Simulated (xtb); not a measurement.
# doublet CH4GaPZn+ at 3 levels

Wanted: a comparison of 3 runs (GFN2-xTB, GFN0-xTB, GFN1-xTB) of doublet CH4GaPZn+. 

The results are computed with xtb 6.7.1.

16 further runs of the same task are left out: 16 set aside as unsound or not needed.

**1. Starting point**

CH4GaPZn+ has 8 atoms, charge +1, and is taken as a doublet. SMILES of the parent species: `[CH2]1[Zn][PH][GaH]1`. The shape comes from GFN2-xTB, which is rough for such elements, and wasn't checked as a minimum. That shape belongs to the parent species and isn't relaxed for this state.

Bond lengths: C1–Zn2 2.095 Å, Zn2–P3 2.425 Å, C1–Ga4 2.073 Å, P3–Ga4 2.389 Å, C1–H5 1.095 Å, C1–H6 1.095 Å, P3–H7 1.401 Å, Ga4–H8 1.622 Å. Some angles: C1–Zn2–P3 102.0°, Zn2–C1–Ga4 83.7°, Zn2–P3–Ga4 70.5°, C1–Ga4–P3 103.9°, Zn2–C1–H5 116.2°, Zn2–C1–H6 117.7°, Ga4–C1–H5 115.1°, Ga4–C1–H6 116.3°, Zn2–P3–H7 89.9°, Ga4–P3–H7 88.0°.

**2. Energy and forces at GFN2-xTB (run 1)**

The input, .CHRG:

```
1
```

The input, .UHF:

```
1
```

The input, coord:

```
$coord angs
    -0.9424700     0.9611400     0.0645900  C
     0.9976800     1.3986300    -0.5953100  Zn
     1.9771800    -0.8125200    -0.7761800  P
    -0.2808600    -1.0014000    -0.0178700  Ga
    -1.7548200     1.2076900    -0.6273300  H
    -1.2403000     1.3325200     1.0506100  H
     2.3700100    -0.7465300     0.5668600  H
    -1.1264300    -2.3395300     0.3346200  H
$end
```

Started as:

```sh
xtb coord --gfn 2 --json --grad > coord.out
```

Standard output:

```text
* xtb version 6.7.1
[...]
          :  # basis functions                  32          :
[...]
          :  # electrons                        17          :
[...]
          :  Hamiltonian                  GFN2-xTB          :
[...]
          :  net charge                          1          :
          :  unpaired electrons                  1          :
[...]
   *** convergence criteria satisfied after 16 iterations ***
[...]
         ::                     SUMMARY                     ::
         :::::::::::::::::::::::::::::::::::::::::::::::::::::
         :: total energy              -7.913117414101 Eh    ::
         :: gradient norm              0.032376399666 Eh/a0 ::
         :: HOMO-LUMO gap              2.126381804845 eV    ::
         ::.................................................::
         :: SCC energy                -7.965707023605 Eh    ::
         :: -> isotropic ES            0.137842178586 Eh    ::
         :: -> anisotropic ES         -0.009637920402 Eh    ::
         :: -> anisotropic XC          0.004885970920 Eh    ::
         :: -> dispersion             -0.004985468188 Eh    ::
         :: repulsion energy           0.052589609504 Eh    ::
         :: add. restraining           0.000000000000 Eh    ::
         :: total charge               1.000000000001 e     ::
         :::::::::::::::::::::::::::::::::::::::::::::::::::::
[...]
         9        1.0003           -0.5553762             -15.1126 (HOMO)
        10                         -0.4772331             -12.9862 (LUMO)
[...]
     #   Z          covCN         q      C6AA      α(0)
     1   6 C        3.494    -0.180    26.012     7.585
     2  30 Zn       2.368     0.305   121.487    21.531
     3  15 P        2.754     0.225   151.049    22.108
     4  31 Ga       3.324     0.214   213.298    32.752
     5   1 H        0.924     0.138     1.479     1.902
     6   1 H        0.924     0.138     1.473     1.898
     7   1 H        0.977     0.123     1.589     1.970
     8   1 H        0.879     0.036     2.507     2.479
[...]
molecular dipole:
                 x           y           z       tot (Debye)
 q only:        1.315       0.058      -0.437
   full:        1.131       0.321      -0.287       3.077
molecular quadrupole (traceless):
[...]
          | TOTAL ENERGY               -7.913117414101 Eh   |
          | GRADIENT NORM               0.032376399666 Eh/α |
          | HOMO-LUMO GAP               2.126381804845 eV   |
           -------------------------------------------------
[...]
```

Standard error:

```text
normal termination of xtb
```

Wall time 0.038 s (1 thread of Intel Xeon Platinum 8559C (Emerald Rapids), shared host).

**3. Energy and forces at GFN0-xTB (run 2)**

The input, input.inp:

```
$chrg 1
$spin 1
$end
```

The input, struc.xyz:

```xyz
8

C     -0.942470     0.961140     0.064590
Zn     0.997680     1.398630    -0.595310
P      1.977180    -0.812520    -0.776180
Ga    -0.280860    -1.001400    -0.017870
H     -1.754820     1.207690    -0.627330
H     -1.240300     1.332520     1.050610
H      2.370010    -0.746530     0.566860
H     -1.126430    -2.339530     0.334620
```

Started as:

```sh
xtb struc.xyz --grad --json --input input.inp --gfn 0 > out.txt 2> xtb.err
```

Standard output:

```text
* xtb version 6.7.1
[...]
          :  # basis functions                  36          :
[...]
          :  # electrons                        17          :
[...]
 Zeroth order Hamiltonian       ...        0 min,  0.000 sec ( 10.439%)
[...]
         ::                     SUMMARY                     ::
         :::::::::::::::::::::::::::::::::::::::::::::::::::::
         :: total energy              -7.050207488120 Eh    ::
         :: gradient norm              0.028942227704 Eh/a0 ::
         :: HOMO-LUMO gap              2.297271514674 eV    ::
         ::.................................................::
         :: H0 energy                 -8.402195407707 Eh    ::
         :: repulsion energy           0.058313622660 Eh    ::
         :: electrostat energy         1.295484686026 Eh    ::
         :: -> Gsolv                   0.000000000000 Eh    ::
         ::    -> Gsasa                0.000000000000 Eh    ::
         ::    -> Gshift               0.000000000000 Eh    ::
         :: dispersion energy         -0.001810389098 Eh    ::
         :: short-range corr.          0.000000000000 Eh    ::
         :: add. restraining           0.000000000000 Eh    ::
         :: total charge               1.000000000000 e     ::
         :::::::::::::::::::::::::::::::::::::::::::::::::::::
[...]
         9        1.0053           -0.3822052             -10.4003 (HOMO)
        10                         -0.2977820              -8.1031 (LUMO)
[...]
     #   Z          covCN         q      C6AA      α(0)
     1   6 C        3.494    -0.189    28.837     8.037
     2  30 Zn       2.368    -0.152   121.818    21.664
     3  15 P        2.754     0.147   157.839    22.543
     4  31 Ga       3.324     0.662   236.122    33.650
     5   1 H        0.924     0.189     1.156     1.681
     6   1 H        0.924     0.187     1.166     1.689
     7   1 H        0.977     0.103     1.749     2.066
     8   1 H        0.879     0.052     2.301     2.374
[...]
          | TOTAL ENERGY               -7.050207488120 Eh   |
          | GRADIENT NORM               0.028942227704 Eh/α |
          | HOMO-LUMO GAP               2.297271514674 eV   |
           -------------------------------------------------
[...]
```

Standard error:

```text
normal termination of xtb
```

It took 0.035 s on 1 thread of Intel Xeon Platinum 8559C (Emerald Rapids), shared host.

**4. Energy and forces at GFN1-xTB (run 3)**

The input, in.coord:

```
$coord angs
    -0.9424700     0.9611400     0.0645900  C
     0.9976800     1.3986300    -0.5953100  Zn
     1.9771800    -0.8125200    -0.7761800  P
    -0.2808600    -1.0014000    -0.0178700  Ga
    -1.7548200     1.2076900    -0.6273300  H
    -1.2403000     1.3325200     1.0506100  H
     2.3700100    -0.7465300     0.5668600  H
    -1.1264300    -2.3395300     0.3346200  H
$end
```

Started as:

```sh
xtb -c 1 --uhf 1 --grad --gfn 1 -- in.coord > xtb.out
```

Standard output:

```text
* xtb version 6.7.1
[...]
          :  # basis functions                  36          :
[...]
          :  # electrons                        17          :
[...]
          :  Hamiltonian                  GFN1-xTB          :
[...]
          :  net charge                          1          :
          :  unpaired electrons                  1          :
[...]
   *** convergence criteria satisfied after 12 iterations ***
[...]
         ::                     SUMMARY                     ::
         :::::::::::::::::::::::::::::::::::::::::::::::::::::
         :: total energy              -8.509902145890 Eh    ::
         :: gradient norm              0.036322258090 Eh/a0 ::
         :: HOMO-LUMO gap              2.465864653654 eV    ::
         ::.................................................::
         :: SCC energy                -8.564869876458 Eh    ::
         :: -> electrostatic           0.091958041482 Eh    ::
         :: repulsion energy           0.057910342813 Eh    ::
         :: dispersion energy         -0.002942612245 Eh    ::
         :: halogen bond corr.         0.000000000000 Eh    ::
         :: add. restraining           0.000000000000 Eh    ::
         :: total charge               1.000000000002 e     ::
         :::::::::::::::::::::::::::::::::::::::::::::::::::::
[...]
         9        1.0000           -0.5581771             -15.1888 (HOMO)
        10                         -0.4675583             -12.7229 (LUMO)
[...]
     #   Z sym  total        # sym  WBO       # sym  WBO       # sym  WBO
 ---------------------------------------------------------------------------
     1   6 C    3.742 --     6 H    0.923     5 H    0.919     4 Ga   0.834
                             2 Zn   0.648     3 P    0.319
     2  30 Zn   1.692 --     3 P    0.675     1 C    0.648     4 Ga   0.267
     3  15 P    2.871 --     7 H    0.902     4 Ga   0.883     2 Zn   0.675
                             1 C    0.319
     4  31 Ga   2.898 --     3 P    0.883     1 C    0.834     8 H    0.800
                             2 Zn   0.267
     5   1 H    0.989 --     1 C    0.919
     6   1 H    0.989 --     1 C    0.923
     7   1 H    0.991 --     3 P    0.902
     8   1 H    0.998 --     4 Ga   0.800
 ---------------------------------------------------------------------------
[...]
          | TOTAL ENERGY               -8.509902145890 Eh   |
          | GRADIENT NORM               0.036322258090 Eh/α |
          | HOMO-LUMO GAP               2.465864653654 eV   |
           -------------------------------------------------
[...]
```

Standard error:

```text
normal termination of xtb
```

Wall time 0.038 s (1 thread of Intel Xeon Platinum 8559C (Emerald Rapids), shared host).

**5. The series**

| run | level | energy (Eh) | HOMO energy (eV) | LUMO energy (eV) | dispersion energy (kJ/mol) | wall time |
| --- | --- | --- | --- | --- | --- | --- |
| 1 | GFN2-xTB | -7.913117 | -15.11 | -12.99 | -13.09 | 0.038 s |
| 2 | GFN0-xTB | -7.050207 | -10.40 | -8.10 | -4.75 | 0.035 s |
| 3 | GFN1-xTB | -8.509902 | -15.19 | -12.72 | -7.73 | 0.038 s |

**6. Summary of results**

```
                          quantity         value
               run 3: total energy   -8.50990 Eh
run 3: HOMO energy (partly filled)     -15.19 eV
                run 3: LUMO energy     -12.72 eV
          run 3: dispersion energy  -7.73 kJ/mol
   run 3: largest force on an atom    1.179 eV/Å
```

Force-field and semi-empirical energies have zeros of their own, so their totals don't compare. All runs together took 0.11 s, the longest 0.038 s.
